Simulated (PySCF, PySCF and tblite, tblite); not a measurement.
# C8H10: conformers and averaged spectra

Which conformers does C8H10 (`C=CC1=CC=CCC1`) populate, and what do their averaged NMR parameters look like?

Programs: PySCF 2.14.0 with density-fitted response routines of our own, and tblite 0.8.0. All values are computed, except where a source is named. Atoms count from 0 throughout.

## Step 1: The starting structure

18 atoms, charge 0, multiplicity 1; geometry from: MMFF94s geometry.

Bonds of the start (Å): C0–C1 1.36, C0–H8 1.09, C0–H9 1.07, C1–C2 1.44, C1–H10 1.08, C2–C3 1.37, C2–C7 1.51, C3–C4 1.44, C3–H11 1.07, C4–C5 1.33, C4–H12 1.09, C5–C6 1.50, C5–H13 1.08, C6–C7 1.55, C6–H14 1.09, C6–H15 1.11, C7–H16 1.10, C7–H17 1.09.

## Step 2: GFN2-xTB relaxation, conformer 1

Job settings and geometry (Å):

```
{"job": {"xc": "GFN2-xTB", "basis": "xTB", "kind": "relax"}, "charge": 0, "multiplicity": 1}
C      2.893000    -0.554800     0.172900
C      2.005300     0.260100    -0.449900
C      0.576700     0.271900    -0.241600
C     -0.182000     1.210800    -0.879600
C     -1.610300     1.295400    -0.681500
C     -2.297800     0.351100    -0.035100
C     -1.617500    -0.843800     0.560900
C     -0.077500    -0.737000     0.676800
H      2.594700    -1.298500     0.906800
H      3.940700    -0.477400    -0.042700
H      2.408600     0.975800    -1.152900
H      0.262400     1.941900    -1.526100
H     -2.124400     2.154000    -1.112000
H     -3.366900     0.430600     0.064900
H     -1.882700    -1.712200    -0.043400
H     -2.032700    -1.032000     1.576000
H      0.325600    -1.739400     0.487100
H      0.176100    -0.490400     1.708000
```

On the command line:

```console
> OMP_NUM_THREADS=1 python ens_run.py task.json out
```

One launch serves the whole session.

Output:

```text
step      E/eV     max force
  0    -602.96758    1.511
  1    -602.99703    0.984
  2    -603.01172    0.203
  3    -603.01684    0.165
  4    -603.02420    0.289
  5    -603.02693    0.134
  6    -603.02958    0.129
  7    -603.03171    0.162
  8    -603.03312    0.106
  9    -603.03372    0.058
 10    -603.03412    0.061
 11    -603.03464    0.105
 12    -603.03558    0.103
 13    -603.03652    0.106
 14    -603.03731    0.068
 15    -603.03803    0.088
 16    -603.03887    0.105
 17    -603.03986    0.091
 18    -603.04092    0.081
 19    -603.04206    0.079
 20    -603.04337    0.095
 21    -603.04490    0.118
 22    -603.04652    0.118
 23    -603.04805    0.109
 24    -603.04956    0.124
 25    -603.05128    0.127
 26    -603.05337    0.160
 27    -603.05560    0.152
 28    -603.05764    0.128
 29    -603.05954    0.129
 30    -603.06137    0.130
 31    -603.06276    0.093
 32    -603.06360    0.066
 33    -603.06421    0.073
 34    -603.06485    0.074
 35    -603.06591    0.071
 36    -603.06650    0.064
 37    -603.06721    0.054
 38    -603.06784    0.081
 39    -603.06879    0.102
 40    -603.06988    0.092
 41    -603.07087    0.089
 42    -603.07156    0.071
 43    -603.07203    0.052
 44    -603.07243    0.046
 45    -603.07280    0.046
 46    -603.07313    0.039
 47    -603.07313    0.039
 48    -603.07328    0.031
 49    -603.07355    0.039
 50    -603.07363    0.033
 51    -603.07379    0.043
 52    -603.07394    0.042
 53    -603.07409    0.033
 54    -603.07423    0.030
 55    -603.07433    0.022
 56    -603.07442    0.019
 57    -603.07451    0.022
 58    -603.07460    0.025
 59    -603.07468    0.025
 60    -603.07478    0.024
 61    -603.07489    0.030
 62    -603.07503    0.029
 63    -603.07516    0.031
 64    -603.07527    0.027
 65    -603.07538    0.025
 66    -603.07549    0.026
 67    -603.07557    0.025
 68    -603.07563    0.017
 69    -603.07568    0.013
 70    -603.07572    0.016
 71    -603.07576    0.014
 72    -603.07578    0.013
 73    -603.07580    0.011
 74    -603.07581    0.010
 75    -603.07583    0.007
 76    -603.07584    0.008
 77    -603.07584    0.008
 78    -603.07585    0.006
 79    -603.07586    0.008
 80    -603.07588    0.009
 81    -603.07589    0.009
 82    -603.07590    0.009
 83    -603.07592    0.008
 84    -603.07593    0.008
 85    -603.07594    0.009
 86    -603.07596    0.008
 87    -603.07597    0.008
 88    -603.07598    0.008
 89    -603.07599    0.009
 90    -603.07601    0.007
 91    -603.07601    0.006
 92    -603.07602    0.007
 93    -603.07603    0.009
 94    -603.07603    0.008
 95    -603.07604    0.005
 96    -603.07604    0.004
 97    -603.07604    0.005
 98    -603.07605    0.005
 99    -603.07605    0.004
```

The energy fell by 0.108 eV, and the atoms moved 0.22 Å (root mean square).

**GFN2-xTB relaxation, conformer 2**

Job settings and geometry (Å):

```
{"job": {"xc": "GFN2-xTB", "basis": "xTB", "kind": "relax"}, "charge": 0, "multiplicity": 1}
C      3.018800    -0.051700    -0.275000
C      1.906000    -0.661100     0.167600
C      0.573500    -0.137000     0.081200
C      0.258200     1.150700     0.364300
C     -1.090000     1.646400     0.276000
C     -2.134400     0.822500     0.089600
C     -1.953200    -0.659500    -0.036100
C     -0.506000    -1.110200    -0.331800
H      2.974200     0.918200    -0.757600
H      3.980400    -0.517500    -0.170900
H      2.005300    -1.651800     0.630000
H      1.016700     1.845900     0.694800
H     -1.242200     2.720800     0.377500
H     -3.134200     1.221400     0.047500
H     -2.618900    -1.032400    -0.818500
H     -2.293100    -1.122500     0.917000
H     -0.415200    -1.282700    -1.413600
H     -0.354500    -2.093300     0.146500
```

Output:

```text
step      E/eV     max force
  0    -602.89365    1.397
  1    -602.92371    0.868
  2    -602.93688    0.208
  3    -602.94092    0.179
  4    -602.94600    0.232
  5    -602.94806    0.119
  6    -602.95011    0.102
  7    -602.95231    0.133
  8    -602.95395    0.096
  9    -602.95497    0.092
 10    -602.95583    0.081
 11    -602.95692    0.103
 12    -602.95850    0.120
 13    -602.96023    0.105
 14    -602.96163    0.078
 15    -602.96287    0.077
 16    -602.96412    0.091
 17    -602.96539    0.107
 18    -602.96666    0.080
 19    -602.96807    0.089
 20    -602.96990    0.103
 21    -602.97225    0.129
 22    -602.97500    0.144
 23    -602.97807    0.143
 24    -602.98151    0.142
 25    -602.98541    0.151
 26    -602.98965    0.166
 27    -602.99360    0.144
 28    -602.99677    0.110
 29    -602.99941    0.114
 30    -603.00191    0.115
 31    -603.00413    0.137
 32    -603.00439    0.177
 33    -603.00716    0.109
 34    -603.00834    0.072
 35    -603.01031    0.060
 36    -603.01113    0.083
 37    -603.01219    0.088
 38    -603.01322    0.099
 39    -603.01473    0.097
 40    -603.01579    0.073
 41    -603.01655    0.057
 42    -603.01717    0.062
 43    -603.01789    0.070
 44    -603.01870    0.062
 45    -603.01946    0.061
 46    -603.02006    0.060
 47    -603.02061    0.060
 48    -603.02121    0.062
 49    -603.02183    0.058
 50    -603.02238    0.052
 51    -603.02281    0.051
 52    -603.02322    0.044
 53    -603.02366    0.050
 54    -603.02421    0.056
 55    -603.02471    0.064
 56    -603.02532    0.082
 57    -603.02609    0.081
 58    -603.02687    0.065
 59    -603.02744    0.053
 60    -603.02786    0.048
 61    -603.02824    0.053
 62    -603.02857    0.048
 63    -603.02879    0.040
 64    -603.02893    0.028
 65    -603.02893    0.028
 66    -603.02901    0.023
 67    -603.02922    0.035
 68    -603.02927    0.023
 69    -603.02937    0.042
 70    -603.02951    0.043
 71    -603.02958    0.025
 72    -603.02969    0.028
 73    -603.02979    0.031
 74    -603.02988    0.030
 75    -603.02998    0.025
 76    -603.03008    0.025
 77    -603.03019    0.026
 78    -603.03028    0.030
 79    -603.03036    0.023
 80    -603.03043    0.023
 81    -603.03050    0.020
 82    -603.03055    0.021
 83    -603.03059    0.017
 84    -603.03062    0.015
 85    -603.03066    0.015
 86    -603.03068    0.012
 87    -603.03069    0.010
 88    -603.03072    0.015
 89    -603.03075    0.020
 90    -603.03079    0.021
 91    -603.03083    0.016
 92    -603.03087    0.016
 93    -603.03093    0.026
 94    -603.03101    0.027
 95    -603.03108    0.020
 96    -603.03113    0.017
 97    -603.03117    0.017
 98    -603.03122    0.024
 99    -603.03126    0.021
100    -603.03130    0.015
101    -603.03134    0.016
102    -603.03138    0.018
103    -603.03142    0.023
104    -603.03147    0.018
105    -603.03152    0.017
106    -603.03156    0.018
107    -603.03162    0.022
108    -603.03167    0.022
109    -603.03172    0.015
110    -603.03176    0.015
111    -603.03180    0.018
112    -603.03186    0.025
113    -603.03193    0.026
114    -603.03203    0.023
115    -603.03214    0.028
116    -603.03226    0.026
117    -603.03239    0.030
118    -603.03251    0.027
119    -603.03263    0.028
120    -603.03266    0.060
121    -603.03283    0.029
122    -603.03293    0.027
123    -603.03325    0.036
124    -603.03336    0.028
125    -603.03355    0.030
126    -603.03370    0.033
127    -603.03393    0.043
128    -603.03430    0.047
129    -603.03468    0.060
130    -603.03487    0.037
131    -603.03504    0.049
132    -603.03518    0.039
133    -603.03535    0.024
134    -603.03542    0.018
135    -603.03552    0.022
136    -603.03560    0.020
137    -603.03569    0.029
138    -603.03578    0.025
139    -603.03587    0.019
140    -603.03597    0.016
141    -603.03602    0.016
142    -603.03607    0.015
143    -603.03613    0.018
144    -603.03620    0.018
145    -603.03630    0.034
146    -603.03636    0.022
147    -603.03644    0.025
148    -603.03649    0.026
149    -603.03656    0.019
150    -603.03661    0.019
151    -603.03670    0.015
152    -603.03675    0.015
153    -603.03680    0.017
154    -603.03686    0.014
155    -603.03692    0.016
156    -603.03696    0.014
157    -603.03698    0.014
158    -603.03699    0.012
159    -603.03702    0.010
160    -603.03705    0.014
161    -603.03708    0.012
162    -603.03711    0.010
163    -603.03713    0.009
164    -603.03715    0.013
165    -603.03719    0.015
166    -603.03722    0.012
167    -603.03723    0.009
168    -603.03725    0.007
169    -603.03726    0.007
170    -603.03727    0.007
171    -603.03728    0.009
172    -603.03729    0.008
173    -603.03730    0.007
174    -603.03730    0.006
175    -603.03731    0.004
176    -603.03731    0.004
```

The energy fell by 0.144 eV, and the atoms moved 0.59 Å (root mean square).

## Step 3: Shieldings, conformer 1: PBE0/pcSseg-1

Job settings and geometry (Å):

```
{"job": {"xc": "PBE0", "basis": "pcSseg-1", "kind": "nmr", "pop": true}, "charge": 0, "multiplicity": 1}
C      2.856275    -0.590315     0.151867
C      1.977775     0.171185    -0.496880
C      0.555287     0.253588    -0.250189
C     -0.194444     1.185234    -0.871826
C     -1.604842     1.323460    -0.603995
C     -2.270250     0.362467     0.038156
C     -1.568684    -0.895649     0.449934
C     -0.098398    -0.634913     0.777921
H      2.577128    -1.247885     0.957072
H      3.902838    -0.572893    -0.100030
H      2.335126     0.820118    -1.287948
H      0.256163     1.869181    -1.577262
H     -2.102504     2.217147    -0.951257
H     -3.332460     0.430676     0.220037
H     -1.638941    -1.611664    -0.379202
H     -2.065493    -1.347944     1.310162
H      0.426351    -1.587436     0.849460
H     -0.019687    -0.138040     1.752325
```

Output:

```text
coarse grid: 14888 points
cycle   1  E = -310.3059457185  dE =  1.180e+00  |g| = 4.014e-01  |ddm| = 3.982e+00
cycle   2  E = -310.3090451011  dE = -3.099e-03  |g| = 4.041e-01  |ddm| = 8.722e-01
cycle   3  E = -310.3524635601  dE = -4.342e-02  |g| = 3.891e-02  |ddm| = 4.519e-01
cycle   4  E = -310.3526588457  dE = -1.953e-04  |g| = 2.526e-02  |ddm| = 7.038e-02
cycle   5  E = -310.3528072326  dE = -1.484e-04  |g| = 8.900e-03  |ddm| = 3.063e-02
cycle   6  E = -310.3528270287  dE = -1.980e-05  |g| = 2.706e-03  |ddm| = 1.011e-02
cycle   7  E = -310.3528288982  dE = -1.870e-06  |g| = 2.446e-04  |ddm| = 2.635e-03
final grid: 143384 points
cycle   8  E = -310.4032285033  dE = -4.313e-05  |g| = 8.122e-03  |ddm| = 4.219e-02
cycle   9  E = -310.4032263103  dE =  2.193e-06  |g| = 8.733e-03  |ddm| = 1.742e-02
cycle  10  E = -310.4032463906  dE = -2.008e-05  |g| = 8.555e-04  |ddm| = 9.667e-03
cycle  11  E = -310.4032465476  dE = -1.570e-07  |g| = 3.270e-04  |ddm| = 1.137e-03
cycle  12  E = -310.4032465742  dE = -2.662e-08  |g| = 8.900e-05  |ddm| = 3.368e-04
cycle  13  E = -310.4032465760  dE = -1.800e-09  |g| = 3.005e-05  |ddm| = 1.063e-04
cycle  14  E = -310.4032465762  dE = -2.130e-10  |g| = 7.816e-06  |ddm| = 3.407e-05
converged SCF energy = -310.4032465762

GIAO shielding tensors (ppm)
atom      isotropic    diamagn.    paramagn.     s11        s22        s33       span
  0 C       69.172     255.248    -186.076    -37.757     71.994    173.278    211.034
  1 C       40.007     250.237    -210.230    -72.012     47.625    144.409    216.420
  2 C       44.446     260.307    -215.861    -51.709     25.062    159.984    211.693
  3 C       53.367     251.980    -198.613    -46.741     56.530    150.313    197.054
  4 C       54.010     252.434    -198.424    -62.732     61.376    163.385    226.116
  5 C       50.916     255.938    -205.022    -54.637     47.686    159.698    214.335
  6 C      160.139     246.971     -86.831    147.377    163.456    169.584     22.207
  7 C      162.189     246.156     -83.967    152.693    165.231    168.643     15.951
  8 H       26.200      32.823      -6.623     23.260     24.614     30.726      7.466
  9 H       26.314      27.801      -1.487     24.249     25.326     29.368      5.119
 10 H       25.033      31.334      -6.301     23.199     23.562     28.337      5.138
 11 H       25.568      33.096      -7.528     23.851     24.422     28.430      4.579
 12 H       25.356      29.794      -4.438     23.859     24.460     27.750      3.891
 13 H       25.558      29.799      -4.241     23.708     25.732     27.233      3.525
 14 H       29.356      29.919      -0.563     25.040     27.674     35.354     10.314
 15 H       29.457      29.692      -0.235     25.087     28.113     35.172     10.086
 16 H       29.391      32.533      -3.142     24.289     29.234     34.649     10.359
 17 H       29.412      30.933      -1.521     25.212     27.987     35.036      9.823
```

Wall time 70 s (1 thread of AMD EPYC, shared host); peak memory 0.87 GiB.

In short: HOMO -5.90 eV, LUMO -1.32 eV; dipole 0.51 D.

## Step 4: Shieldings, conformer 2: PBE0/pcSseg-1

Job settings and geometry (Å):

```
{"job": {"xc": "PBE0", "basis": "pcSseg-1", "kind": "nmr", "pop": false}, "charge": 0, "multiplicity": 1}
C      2.997359    -0.078008     0.259502
C      1.889918    -0.684145    -0.161341
C      0.547973    -0.135808    -0.148170
C      0.259797     1.168867     0.017107
C     -1.102658     1.643989    -0.010568
C     -2.124378     0.793133     0.095208
C     -1.869340    -0.672752     0.275784
C     -0.586037    -1.090020    -0.438962
H      2.989632     0.916363     0.671382
H      3.955957    -0.565539     0.214634
H      1.964411    -1.696880    -0.540837
H      1.042162     1.898911     0.156679
H     -1.265848     2.708244    -0.099344
H     -3.148634     1.134289     0.113835
H     -2.711564    -1.258597    -0.096261
H     -1.777312    -0.877300     1.350349
H     -0.756123    -1.092241    -1.523031
H     -0.314076    -2.106188    -0.147625
```

Output:

```text
coarse grid: 14888 points
cycle   1  E = -310.3005192035  dE =  1.181e+00  |g| = 4.071e-01  |ddm| = 3.977e+00
cycle   2  E = -310.3025002031  dE = -1.981e-03  |g| = 4.148e-01  |ddm| = 8.954e-01
cycle   3  E = -310.3480295585  dE = -4.553e-02  |g| = 4.363e-02  |ddm| = 4.727e-01
cycle   4  E = -310.3482326838  dE = -2.031e-04  |g| = 3.162e-02  |ddm| = 8.058e-02
cycle   5  E = -310.3484890123  dE = -2.563e-04  |g| = 8.708e-03  |ddm| = 3.692e-02
cycle   6  E = -310.3485071907  dE = -1.818e-05  |g| = 2.444e-03  |ddm| = 9.712e-03
cycle   7  E = -310.3485086449  dE = -1.454e-06  |g| = 3.486e-04  |ddm| = 2.342e-03
final grid: 143384 points
cycle   8  E = -310.3977834267  dE = -4.211e-05  |g| = 7.929e-03  |ddm| = 4.234e-02
cycle   9  E = -310.3977817009  dE =  1.726e-06  |g| = 8.465e-03  |ddm| = 1.713e-02
cycle  10  E = -310.3978005283  dE = -1.883e-05  |g| = 6.820e-04  |ddm| = 9.242e-03
cycle  11  E = -310.3978006182  dE = -8.985e-08  |g| = 3.032e-04  |ddm| = 9.711e-04
cycle  12  E = -310.3978006396  dE = -2.146e-08  |g| = 9.205e-05  |ddm| = 3.411e-04
cycle  13  E = -310.3978006416  dE = -1.974e-09  |g| = 3.127e-05  |ddm| = 1.141e-04
cycle  14  E = -310.3978006418  dE = -2.494e-10  |g| = 4.156e-06  |ddm| = 3.425e-05
converged SCF energy = -310.3978006418

GIAO shielding tensors (ppm)
atom      isotropic    diamagn.    paramagn.     s11        s22        s33       span
  0 C       68.678     255.050    -186.372    -42.756     75.738    173.052    215.808
  1 C       41.981     250.509    -208.529    -74.229     55.103    145.069    219.298
  2 C       46.412     260.722    -214.310    -53.664     34.718    158.181    211.845
  3 C       61.936     252.394    -190.458    -46.048     63.891    167.964    214.012
  4 C       54.175     252.564    -198.389    -63.533     61.129    164.930    228.463
  5 C       52.400     256.204    -203.805    -51.287     48.860    159.628    210.915
  6 C      159.968     247.177     -87.209    148.186    162.154    169.564     21.378
  7 C      155.638     245.986     -90.347    144.487    152.760    169.667     25.180
  8 H       25.695      32.784      -7.089     22.947     24.404     29.735      6.788
  9 H       26.319      27.826      -1.507     23.837     25.290     29.831      5.994
 10 H       25.411      31.149      -5.738     23.035     23.718     29.479      6.444
 11 H       24.950      34.096      -9.146     22.616     24.320     27.915      5.299
 12 H       25.313      30.192      -4.878     23.733     24.478     27.729      3.996
 13 H       25.641      30.051      -4.409     23.753     25.949     27.222      3.469
 14 H       29.576      29.405       0.171     25.347     28.020     35.360     10.014
 15 H       29.351      29.960      -0.609     25.241     27.610     35.201      9.960
 16 H       29.261      30.354      -1.093     25.121     27.983     34.678      9.557
 17 H       29.813      31.504      -1.691     25.600     29.181     34.657      9.058
```

Wall time 64 s (1 thread of AMD EPYC, shared host); peak memory 0.89 GiB.

Key values: HOMO -5.81 eV, LUMO -1.37 eV; dipole 0.48 D.

(Part 1 of 2 ends here.)
